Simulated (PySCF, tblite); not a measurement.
# CH4AsO+: diradical character, part 3 of 4

tblite 0.8.0 and PySCF 2.14.0. Atoms count from 0. Earlier steps stand in the parts before.

### Step 13. Diradical character: CASSCF and SC-NEVPT2/def2-SVP (2,2), geometry of multiplicity 1

Job settings and geometry (Å):

```
{"job": {"kind": "cas", "basis": "def2-SVP", "active": "magnetic"}, "charge": 1, "high_spin_multiplicity": 3}
As     1.860425     0.887189     0.068280
O      0.267195     0.752662     0.616279
C     -0.785229    -0.171478     0.305221
H      1.826404    -0.324128    -0.891757
H     -0.451701    -0.925929    -0.421950
H     -1.621928     0.424704    -0.086372
H     -1.088399    -0.633211     1.255741
```

Method: CASSCF and SC-NEVPT2/def2-SVP spin states, gas phase.

What it wrote:

```text
start orbitals: natural orbitals of the high-spin HF determinant (converged)
active space: 2 electrons in 2 orbitals, 24 closed; orbitals optimised for multiplicities 3 1
macro   0  E = -2348.5365503298  dE =  0.000e+00  |g| = 1.345e-01
macro   1  E = -2348.5390062424  dE = -2.456e-03  |g| = 4.914e-02
macro   2  E = -2348.5394603522  dE = -4.541e-04  |g| = 3.827e-02
macro   3  E = -2348.5396299110  dE = -1.696e-04  |g| = 1.225e-02
macro   4  E = -2348.5397051391  dE = -7.523e-05  |g| = 7.187e-03
macro   5  E = -2348.5397148915  dE = -9.752e-06  |g| = 3.412e-03
macro   6  E = -2348.5397174686  dE = -2.577e-06  |g| = 1.103e-03
macro   7  E = -2348.5397178913  dE = -4.227e-07  |g| = 6.094e-04
macro   8  E = -2348.5397179643  dE = -7.299e-08  |g| = 2.646e-04
CASSCF converged, mean energy = -2348.5397179643
2S+1 = 3  root 0  E(CAS) = -2348.49605976  E(NEVPT2) = -2349.02335041  occupations 1.000 1.000
2S+1 = 1  root 0  E(CAS) = -2348.58337617  E(NEVPT2) = -2349.12302223  occupations 1.961 0.039
2S+1 = 1  root 1  E(CAS) = -2348.39697543  E(NEVPT2) = -2348.97269130  occupations 1.000 1.000
2S+1 = 1  root 2  E(CAS) = -2348.22373966  E(NEVPT2) = -2348.78820257  occupations 1.961 0.039
D(spin-spin) = -0.2431 cm-1, E/D = 0.310
D(spin-orbit) = -4.5639 cm-1, D(total) = -4.3321 cm-1, E/D = 0.020
```

Run time: 3.7 s. Hardware: 1 thread of Arm Neoverse N1, shared host; peak memory 0.37 GiB.

In short:

| quantity | value |
| --- | --- |
| low less high spin (NEVPT2) | -62.5 kcal/mol |
| diradical index y0 | 0.04 |
| zero-field D | -4.332 cm⁻¹ |

### Step 14. Diradical character: CASSCF and SC-NEVPT2/def2-SVP (4,4), geometry of multiplicity 1

Settings changed since step 13:

```diff
@@ -1,2 +1,2 @@
-{"job": {"kind": "cas", "basis": "def2-SVP", "active": "magnetic"}, "charge": 1, "high_spin_multiplicity": 3}
+{"job": {"kind": "cas", "basis": "def2-SVP", "active": "natural", "max": 4, "thr": 0.006, "orbitals": "high"}, "charge": 1, "high_spin_multiplicity": 3}
 As     1.860425     0.887189     0.068280
```

Level: CASSCF and SC-NEVPT2/def2-SVP spin states, gas phase.

What it wrote:

```text
start orbitals: natural orbitals of the high-spin HF determinant (converged)
active space: 4 electrons in 4 orbitals, 23 closed; orbitals optimised for multiplicities 3
macro   0  E = -2348.5141229690  dE =  0.000e+00  |g| = 4.331e-02
macro   1  E = -2348.5173749053  dE = -3.252e-03  |g| = 2.366e-02
macro   2  E = -2348.5182216161  dE = -8.467e-04  |g| = 2.754e-02
macro   3  E = -2348.5186232364  dE = -4.016e-04  |g| = 8.044e-03
macro   4  E = -2348.5186617552  dE = -3.852e-05  |g| = 3.389e-03
macro   5  E = -2348.5186721945  dE = -1.044e-05  |g| = 3.131e-03
macro   6  E = -2348.5186733092  dE = -1.115e-06  |g| = 1.714e-03
macro   7  E = -2348.5186737222  dE = -4.131e-07  |g| = 6.498e-04
macro   8  E = -2348.5186738209  dE = -9.863e-08  |g| = 1.557e-04
CASSCF converged, mean energy = -2348.5186738209
2S+1 = 3  root 0  E(CAS) = -2348.51867382  E(NEVPT2) = -2349.02566244  occupations 1.970 1.001 1.000 0.029
2S+1 = 3  root 1  E(CAS) = -2348.30385297  E(NEVPT2) = -2348.84535948  occupations 1.831 1.059 1.000 0.110
2S+1 = 1  root 0  E(CAS) = -2348.59597406  E(NEVPT2) = -2349.11890654  occupations 1.978 1.956 0.038 0.029
2S+1 = 1  root 1  E(CAS) = -2348.45906286  E(NEVPT2) = -2348.98123726  occupations 1.964 1.000 1.000 0.036
2S+1 = 1  root 2  E(CAS) = -2348.27216230  E(NEVPT2) = -2348.79779106  occupations 1.984 1.903 0.107 0.006
D(spin-spin) = 0.2491 cm-1, E/D = 0.159
D(spin-orbit) = -8.8446 cm-1, D(total) = -8.5992 cm-1, E/D = 0.075
```

It took 2.4 s on 1 thread of Arm Neoverse N1, shared host; peak memory 0.37 GiB.

J and the spin gap of this run are not to be taken as properties: the orbitals were optimised for multiplicity 3 alone, so the other state lies too high.

### Step 15. Diradical character: HF/def2-SVP, geometry of multiplicity 1

Job settings and geometry (Å):

```
{"job": {"kind": "bs", "xc": "HF", "basis": "def2-SVP", "rks": true, "grid": 1}, "charge": 1, "high_spin_multiplicity": 3}
As     1.860425     0.887189     0.068280
O      0.267195     0.752662     0.616279
C     -0.785229    -0.171478     0.305221
H      1.826404    -0.324128    -0.891757
H     -0.451701    -0.925929    -0.421950
H     -1.621928     0.424704    -0.086372
H     -1.088399    -0.633211     1.255741
```

Method: HF/def2-SVP high-spin, broken-symmetry and restricted single points, gas phase.

What it wrote:

```text
high-spin state, multiplicity 3
final grid: 56984 points
cycle   1  E = -2348.4059569554  dE = -1.922e-01  |g| = 3.794e-01  |ddm| = 1.872e+00
cycle   2  E = -2348.4832791979  dE = -7.732e-02  |g| = 2.104e-01  |ddm| = 5.640e-01
cycle   3  E = -2348.5003618302  dE = -1.708e-02  |g| = 6.313e-02  |ddm| = 1.706e-01
cycle   4  E = -2348.5032019240  dE = -2.840e-03  |g| = 1.937e-02  |ddm| = 8.761e-02
cycle   5  E = -2348.5037428116  dE = -5.409e-04  |g| = 8.628e-03  |ddm| = 4.002e-02
cycle   6  E = -2348.5038935977  dE = -1.508e-04  |g| = 3.631e-03  |ddm| = 2.292e-02
cycle   7  E = -2348.5039381880  dE = -4.459e-05  |g| = 2.096e-03  |ddm| = 1.224e-02
cycle   8  E = -2348.5039581238  dE = -1.994e-05  |g| = 1.267e-03  |ddm| = 8.943e-03
cycle   9  E = -2348.5039664723  dE = -8.348e-06  |g| = 6.637e-04  |ddm| = 7.037e-03
cycle  10  E = -2348.5039685857  dE = -2.113e-06  |g| = 3.306e-04  |ddm| = 3.900e-03
cycle  11  E = -2348.5039690948  dE = -5.090e-07  |g| = 1.303e-04  |ddm| = 2.375e-03
cycle  12  E = -2348.5039691519  dE = -5.712e-08  |g| = 6.140e-05  |ddm| = 6.426e-04
cycle  13  E = -2348.5039691634  dE = -1.146e-08  |g| = 2.118e-05  |ddm| = 2.661e-04
cycle  14  E = -2348.5039691643  dE = -9.209e-10  |g| = 1.210e-05  |ddm| = 6.565e-05
converged SCF energy = -2348.5039691643

broken-symmetry state, M_S = 0, start: spins of the second site flipped
final grid: 27584 points
cycle   1  E = -2348.5342502218  dE = -6.079e-02  |g| = 8.152e-02  |ddm| = 3.569e-01
cycle   2  E = -2348.5545559018  dE = -2.031e-02  |g| = 5.147e-02  |ddm| = 2.021e-01
cycle   3  E = -2348.5674322392  dE = -1.288e-02  |g| = 3.588e-02  |ddm| = 2.179e-01
cycle   4  E = -2348.5712954150  dE = -3.863e-03  |g| = 2.408e-02  |ddm| = 1.025e-01
cycle   5  E = -2348.5759484074  dE = -4.653e-03  |g| = 1.172e-02  |ddm| = 2.151e-01
cycle   6  E = -2348.5770043821  dE = -1.056e-03  |g| = 8.144e-03  |ddm| = 9.920e-02
cycle   7  E = -2348.5776491557  dE = -6.448e-04  |g| = 5.285e-03  |ddm| = 9.870e-02
cycle   8  E = -2348.5779869187  dE = -3.378e-04  |g| = 2.607e-03  |ddm| = 1.020e-01
cycle   9  E = -2348.5780464213  dE = -5.950e-05  |g| = 1.193e-03  |ddm| = 4.139e-02
cycle  10  E = -2348.5780558059  dE = -9.385e-06  |g| = 4.532e-04  |ddm| = 1.691e-02
cycle  11  E = -2348.5780565895  dE = -7.835e-07  |g| = 1.886e-04  |ddm| = 3.331e-03
cycle  12  E = -2348.5780566819  dE = -9.248e-08  |g| = 8.118e-05  |ddm| = 5.903e-04
cycle  13  E = -2348.5780567019  dE = -1.992e-08  |g| = 3.519e-05  |ddm| = 4.462e-04
cycle  14  E = -2348.5780567046  dE = -2.739e-09  |g| = 1.085e-05  |ddm| = 1.209e-04
converged SCF energy = -2348.5780567046

<S^2> high spin = 2.0204, broken symmetry = 0.0000
E(HS) - E(BS) = 16260.34 cm-1
J_noodleman = -16260.34 cm-1
J_unprojected = -8130.17 cm-1
J_yamaguchi = -8048.05 cm-1

restricted closed-shell singlet
final grid: 27584 points
cycle   1  E = -2348.5768793606  dE = -6.568e-03  |g| = 4.575e-02  |ddm| = 2.170e-01
cycle   2  E = -2348.5775970601  dE = -7.177e-04  |g| = 3.994e-02  |ddm| = 6.811e-02
cycle   3  E = -2348.5779164134  dE = -3.194e-04  |g| = 9.985e-03  |ddm| = 2.575e-02
cycle   4  E = -2348.5780415673  dE = -1.252e-04  |g| = 3.607e-03  |ddm| = 2.879e-02
cycle   5  E = -2348.5780559141  dE = -1.435e-05  |g| = 8.577e-04  |ddm| = 1.140e-02
cycle   6  E = -2348.5780566301  dE = -7.160e-07  |g| = 3.392e-04  |ddm| = 2.422e-03
cycle   7  E = -2348.5780567014  dE = -7.129e-08  |g| = 6.736e-05  |ddm| = 8.208e-04
cycle   8  E = -2348.5780567049  dE = -3.559e-09  |g| = 1.477e-05  |ddm| = 1.995e-04
converged SCF energy = -2348.5780567049
```

It took 2 s on 1 thread of Arm Neoverse N1, shared host; peak memory 0.37 GiB.

The broken-symmetry state collapsed to a closed shell, so its J has no meaning.

In short:

| quantity | value |
| --- | --- |
| closed shell less high spin | -46.5 kcal/mol |

### Step 16. Diradical character: PBE0/def2-SVP, geometry of multiplicity 1

Settings changed since step 15:

```diff
@@ -1,2 +1,2 @@
-{"job": {"kind": "bs", "xc": "HF", "basis": "def2-SVP", "rks": true, "grid": 1}, "charge": 1, "high_spin_multiplicity": 3}
+{"job": {"kind": "bs", "xc": "PBE0", "basis": "def2-SVP", "rks": true, "grid": 1}, "charge": 1, "high_spin_multiplicity": 3}
 As     1.860425     0.887189     0.068280
```

Method: PBE0/def2-SVP high-spin, broken-symmetry and restricted single points, gas phase.

What it wrote:

```text
high-spin state, multiplicity 3
final grid: 27584 points
cycle   1  E = -2350.4097177404  dE = -1.875e-02  |g| = 1.279e-01  |ddm| = 3.931e-01
cycle   2  E = -2350.3981305787  dE =  1.159e-02  |g| = 2.091e-01  |ddm| = 2.309e-01
cycle   3  E = -2350.4158219192  dE = -1.769e-02  |g| = 4.334e-02  |ddm| = 1.715e-01
cycle   4  E = -2350.4165067383  dE = -6.848e-04  |g| = 9.237e-03  |ddm| = 2.961e-02
cycle   5  E = -2350.4166456922  dE = -1.390e-04  |g| = 8.962e-03  |ddm| = 3.214e-02
cycle   6  E = -2350.4167612812  dE = -1.156e-04  |g| = 3.809e-03  |ddm| = 2.973e-02
cycle   7  E = -2350.4168072539  dE = -4.597e-05  |g| = 1.302e-03  |ddm| = 2.530e-02
cycle   8  E = -2350.4168173655  dE = -1.011e-05  |g| = 5.213e-04  |ddm| = 1.346e-02
cycle   9  E = -2350.4168186325  dE = -1.267e-06  |g| = 2.060e-04  |ddm| = 5.233e-03
cycle  10  E = -2350.4168187121  dE = -7.961e-08  |g| = 6.927e-05  |ddm| = 8.594e-04
cycle  11  E = -2350.4168187251  dE = -1.298e-08  |g| = 3.033e-05  |ddm| = 5.319e-04
cycle  12  E = -2350.4168187264  dE = -1.283e-09  |g| = 1.629e-05  |ddm| = 1.051e-04
converged SCF energy = -2350.4168187264

broken-symmetry state, M_S = 0, start: spins of the second site flipped
final grid: 27584 points
cycle   1  E = -2350.4931549041  dE = -9.437e-02  |g| = 8.040e-02  |ddm| = 7.805e-01
cycle   2  E = -2350.5046467002  dE = -1.149e-02  |g| = 6.389e-02  |ddm| = 2.667e-01
cycle   3  E = -2350.5074908134  dE = -2.844e-03  |g| = 5.597e-02  |ddm| = 1.138e-01
cycle   4  E = -2350.5100334368  dE = -2.543e-03  |g| = 2.015e-02  |ddm| = 8.129e-02
cycle   5  E = -2350.5113463750  dE = -1.313e-03  |g| = 1.118e-02  |ddm| = 8.494e-02
cycle   6  E = -2350.5120777445  dE = -7.314e-04  |g| = 4.559e-03  |ddm| = 1.024e-01
cycle   7  E = -2350.5121409955  dE = -6.325e-05  |g| = 1.800e-03  |ddm| = 3.000e-02
cycle   8  E = -2350.5121456605  dE = -4.665e-06  |g| = 7.759e-04  |ddm| = 5.972e-03
cycle   9  E = -2350.5121467293  dE = -1.069e-06  |g| = 3.313e-04  |ddm| = 2.566e-03
cycle  10  E = -2350.5121468718  dE = -1.425e-07  |g| = 1.122e-04  |ddm| = 7.575e-04
cycle  11  E = -2350.5121469093  dE = -3.751e-08  |g| = 1.895e-05  |ddm| = 5.649e-04
cycle  12  E = -2350.5121469099  dE = -5.571e-10  |g| = 1.006e-05  |ddm| = 5.847e-05
converged SCF energy = -2350.5121469099

<S^2> high spin = 2.0069, broken symmetry = 0.0000
E(HS) - E(BS) = 20922.12 cm-1
J_noodleman = -20922.12 cm-1
J_unprojected = -10461.06 cm-1
J_yamaguchi = -10425.02 cm-1

restricted closed-shell singlet
final grid: 27584 points
cycle   1  E = -2350.5100159128  dE = -6.749e-03  |g| = 7.715e-02  |ddm| = 3.390e-01
cycle   2  E = -2350.5106424777  dE = -6.266e-04  |g| = 7.815e-02  |ddm| = 2.214e-01
cycle   3  E = -2350.5120774992  dE = -1.435e-03  |g| = 1.768e-02  |ddm| = 9.799e-02
cycle   4  E = -2350.5121285928  dE = -5.109e-05  |g| = 9.206e-03  |ddm| = 1.940e-02
cycle   5  E = -2350.5121461402  dE = -1.755e-05  |g| = 1.859e-03  |ddm| = 7.422e-03
cycle   6  E = -2350.5121468358  dE = -6.956e-07  |g| = 5.240e-04  |ddm| = 1.458e-03
cycle   7  E = -2350.5121469073  dE = -7.153e-08  |g| = 1.037e-04  |ddm| = 5.790e-04
cycle   8  E = -2350.5121469100  dE = -2.631e-09  |g| = 9.268e-06  |ddm| = 1.082e-04
converged SCF energy = -2350.5121469100
```

Run time: 8.4 s. Hardware: 1 thread of Arm Neoverse N1, shared host; peak memory 0.38 GiB.

The broken-symmetry state collapsed to a closed shell, so its J has no meaning.

In short:

| quantity | value |
| --- | --- |
| closed shell less high spin | -59.8 kcal/mol |

### Step 17. Diradical character: BHandHLYP/def2-SVP, geometry of multiplicity 1

Settings changed since step 16:

```diff
@@ -1,2 +1,2 @@
-{"job": {"kind": "bs", "xc": "PBE0", "basis": "def2-SVP", "rks": true, "grid": 1}, "charge": 1, "high_spin_multiplicity": 3}
+{"job": {"kind": "bs", "xc": "BHandHLYP", "basis": "def2-SVP", "rks": true, "grid": 1}, "charge": 1, "high_spin_multiplicity": 3}
 As     1.860425     0.887189     0.068280
```

Level: BHandHLYP/def2-SVP high-spin, broken-symmetry and restricted single points, gas phase.

What it wrote:

```text
high-spin state, multiplicity 3
final grid: 27584 points
cycle   1  E = -2350.7329254124  dE = -1.221e-02  |g| = 5.270e-02  |ddm| = 2.503e-01
cycle   2  E = -2350.7340492387  dE = -1.124e-03  |g| = 3.338e-02  |ddm| = 6.634e-02
cycle   3  E = -2350.7345267827  dE = -4.775e-04  |g| = 1.587e-02  |ddm| = 3.252e-02
cycle   4  E = -2350.7347166694  dE = -1.899e-04  |g| = 6.232e-03  |ddm| = 1.790e-02
cycle   5  E = -2350.7349048788  dE = -1.882e-04  |g| = 4.812e-03  |ddm| = 3.365e-02
cycle   6  E = -2350.7349831936  dE = -7.831e-05  |g| = 2.003e-03  |ddm| = 2.306e-02
cycle   7  E = -2350.7350168129  dE = -3.362e-05  |g| = 1.050e-03  |ddm| = 1.817e-02
cycle   8  E = -2350.7350256961  dE = -8.883e-06  |g| = 5.995e-04  |ddm| = 9.118e-03
cycle   9  E = -2350.7350282452  dE = -2.549e-06  |g| = 2.469e-04  |ddm| = 5.809e-03
cycle  10  E = -2350.7350285616  dE = -3.164e-07  |g| = 8.067e-05  |ddm| = 1.983e-03
cycle  11  E = -2350.7350285905  dE = -2.885e-08  |g| = 3.661e-05  |ddm| = 5.574e-04
cycle  12  E = -2350.7350285942  dE = -3.685e-09  |g| = 1.171e-05  |ddm| = 2.257e-04
converged SCF energy = -2350.7350285942

broken-symmetry state, M_S = 0, start: spins of the second site flipped
final grid: 27584 points
cycle   1  E = -2350.7985476522  dE = -8.403e-02  |g| = 7.515e-02  |ddm| = 5.806e-01
cycle   2  E = -2350.8169260284  dE = -1.838e-02  |g| = 4.957e-02  |ddm| = 2.615e-01
cycle   3  E = -2350.8223422523  dE = -5.416e-03  |g| = 4.721e-02  |ddm| = 1.257e-01
cycle   4  E = -2350.8272606879  dE = -4.918e-03  |g| = 2.087e-02  |ddm| = 1.382e-01
cycle   5  E = -2350.8297652616  dE = -2.505e-03  |g| = 1.331e-02  |ddm| = 1.269e-01
cycle   6  E = -2350.8309404296  dE = -1.175e-03  |g| = 5.275e-03  |ddm| = 1.264e-01
cycle   7  E = -2350.8310750966  dE = -1.347e-04  |g| = 2.086e-03  |ddm| = 4.442e-02
cycle   8  E = -2350.8310907007  dE = -1.560e-05  |g| = 8.573e-04  |ddm| = 1.257e-02
cycle   9  E = -2350.8310930679  dE = -2.367e-06  |g| = 4.610e-04  |ddm| = 3.901e-03
cycle  10  E = -2350.8310936291  dE = -5.613e-07  |g| = 1.752e-04  |ddm| = 1.894e-03
cycle  11  E = -2350.8310937331  dE = -1.040e-07  |g| = 4.905e-05  |ddm| = 8.172e-04
cycle  12  E = -2350.8310937396  dE = -6.455e-09  |g| = 2.713e-05  |ddm| = 2.061e-04
converged SCF energy = -2350.8310937396

<S^2> high spin = 2.0115, broken symmetry = 0.0000
E(HS) - E(BS) = 21083.86 cm-1
J_noodleman = -21083.86 cm-1
J_unprojected = -10541.93 cm-1
J_yamaguchi = -10481.82 cm-1

restricted closed-shell singlet
final grid: 27584 points
cycle   1  E = -2350.8291937560  dE = -7.164e-03  |g| = 8.483e-02  |ddm| = 3.025e-01
cycle   2  E = -2350.8273757699  dE =  1.818e-03  |g| = 1.368e-01  |ddm| = 1.649e-01
cycle   3  E = -2350.8310555929  dE = -3.680e-03  |g| = 1.126e-02  |ddm| = 8.901e-02
cycle   4  E = -2350.8310873490  dE = -3.176e-05  |g| = 4.708e-03  |ddm| = 1.534e-02
cycle   5  E = -2350.8310926744  dE = -5.325e-06  |g| = 1.539e-03  |ddm| = 4.776e-03
cycle   6  E = -2350.8310937006  dE = -1.026e-06  |g| = 2.621e-04  |ddm| = 2.854e-03
cycle   7  E = -2350.8310937374  dE = -3.680e-08  |g| = 7.678e-05  |ddm| = 5.819e-04
cycle   8  E = -2350.8310937400  dE = -2.584e-09  |g| = 2.520e-05  |ddm| = 1.283e-04
converged SCF energy = -2350.8310937400
```

Wall time 8.4 s (1 thread of Arm Neoverse N1, shared host); peak memory 0.38 GiB.

The broken-symmetry state collapsed to a closed shell, so its J has no meaning.

Key values:

| quantity | value |
| --- | --- |
| closed shell less high spin | -60.3 kcal/mol |

### Step 18. Diradical character: HSE06/def2-SVP, geometry of multiplicity 1

Settings changed since step 17:

```diff
@@ -1,2 +1,2 @@
-{"job": {"kind": "bs", "xc": "BHandHLYP", "basis": "def2-SVP", "rks": true, "grid": 1}, "charge": 1, "high_spin_multiplicity": 3}
+{"job": {"kind": "bs", "xc": "HSE06", "basis": "def2-SVP", "rks": true, "grid": 1}, "charge": 1, "high_spin_multiplicity": 3}
 As     1.860425     0.887189     0.068280
```

Method: HSE06/def2-SVP high-spin, broken-symmetry and restricted single points, gas phase.

What it wrote:

```text
high-spin state, multiplicity 3
final grid: 27584 points
cycle   1  E = -2350.3167844988  dE = -1.092e-01  |g| = 4.660e-01  |ddm| = 1.906e+00
cycle   2  E = -2349.3675392831  dE =  9.492e-01  |g| = 1.445e+00  |ddm| = 1.575e+00
cycle   3  E = -2350.4068076069  dE = -1.039e+00  |g| = 1.347e-01  |ddm| = 1.336e+00
cycle   4  E = -2350.4143887879  dE = -7.581e-03  |g| = 6.205e-02  |ddm| = 1.813e-01
cycle   5  E = -2350.4157704892  dE = -1.382e-03  |g| = 1.075e-02  |ddm| = 3.986e-02
cycle   6  E = -2350.4158370353  dE = -6.655e-05  |g| = 4.188e-03  |ddm| = 1.178e-02
cycle   7  E = -2350.4158483738  dE = -1.134e-05  |g| = 2.137e-03  |ddm| = 6.424e-03
cycle   8  E = -2350.4158517490  dE = -3.375e-06  |g| = 1.342e-03  |ddm| = 4.206e-03
cycle   9  E = -2350.4158533108  dE = -1.562e-06  |g| = 8.642e-04  |ddm| = 3.469e-03
cycle  10  E = -2350.4158539881  dE = -6.773e-07  |g| = 2.970e-04  |ddm| = 2.732e-03
cycle  11  E = -2350.4158540772  dE = -8.914e-08  |g| = 5.437e-05  |ddm| = 1.217e-03
cycle  12  E = -2350.4158540790  dE = -1.806e-09  |g| = 2.649e-05  |ddm| = 1.850e-04
converged SCF energy = -2350.4158540790

broken-symmetry state, M_S = 0, start: spins of the second site flipped
final grid: 27584 points
cycle   1  E = -2350.4986231886  dE = -1.004e-01  |g| = 8.497e-02  |ddm| = 8.910e-01
cycle   2  E = -2350.5073971933  dE = -8.774e-03  |g| = 6.316e-02  |ddm| = 2.655e-01
cycle   3  E = -2350.5096994050  dE = -2.302e-03  |g| = 5.429e-02  |ddm| = 1.197e-01
cycle   4  E = -2350.5113690689  dE = -1.670e-03  |g| = 2.229e-02  |ddm| = 6.581e-02
cycle   5  E = -2350.5121191717  dE = -7.501e-04  |g| = 9.560e-03  |ddm| = 5.890e-02
cycle   6  E = -2350.5125205575  dE = -4.014e-04  |g| = 3.839e-03  |ddm| = 7.335e-02
cycle   7  E = -2350.5125569557  dE = -3.640e-05  |g| = 1.504e-03  |ddm| = 2.223e-02
cycle   8  E = -2350.5125594545  dE = -2.499e-06  |g| = 5.923e-04  |ddm| = 4.378e-03
cycle   9  E = -2350.5125599850  dE = -5.305e-07  |g| = 2.082e-04  |ddm| = 1.527e-03
cycle  10  E = -2350.5125600186  dE = -3.361e-08  |g| = 8.391e-05  |ddm| = 5.662e-04
cycle  11  E = -2350.5125600257  dE = -7.126e-09  |g| = 1.522e-05  |ddm| = 2.129e-04
converged SCF energy = -2350.5125600257

<S^2> high spin = 2.0067, broken symmetry = 0.0000
E(HS) - E(BS) = 21224.50 cm-1
J_noodleman = -21224.50 cm-1
J_unprojected = -10612.25 cm-1
J_yamaguchi = -10576.71 cm-1

restricted closed-shell singlet
final grid: 27584 points
cycle   1  E = -2350.5086477458  dE = -5.535e-03  |g| = 1.061e-01  |ddm| = 3.862e-01
cycle   2  E = -2350.5054717318  dE =  3.176e-03  |g| = 1.698e-01  |ddm| = 3.364e-01
cycle   3  E = -2350.5117685041  dE = -6.297e-03  |g| = 5.787e-02  |ddm| = 1.854e-01
cycle   4  E = -2350.5125504902  dE = -7.820e-04  |g| = 7.129e-03  |ddm| = 5.192e-02
cycle   5  E = -2350.5125594778  dE = -8.988e-06  |g| = 1.476e-03  |ddm| = 6.277e-03
cycle   6  E = -2350.5125599467  dE = -4.689e-07  |g| = 5.371e-04  |ddm| = 1.502e-03
cycle   7  E = -2350.5125600244  dE = -7.770e-08  |g| = 8.788e-05  |ddm| = 5.280e-04
cycle   8  E = -2350.5125600260  dE = -1.550e-09  |g| = 1.088e-05  |ddm| = 7.664e-05
converged SCF energy = -2350.5125600260
```

Run time: 18 s. Hardware: 1 thread of Arm Neoverse N1, shared host; peak memory 0.38 GiB.

The broken-symmetry state collapsed to a closed shell, so its J has no meaning.

Key values:

| quantity | value |
| --- | --- |
| closed shell less high spin | -60.7 kcal/mol |

[end of part 3 of 4]
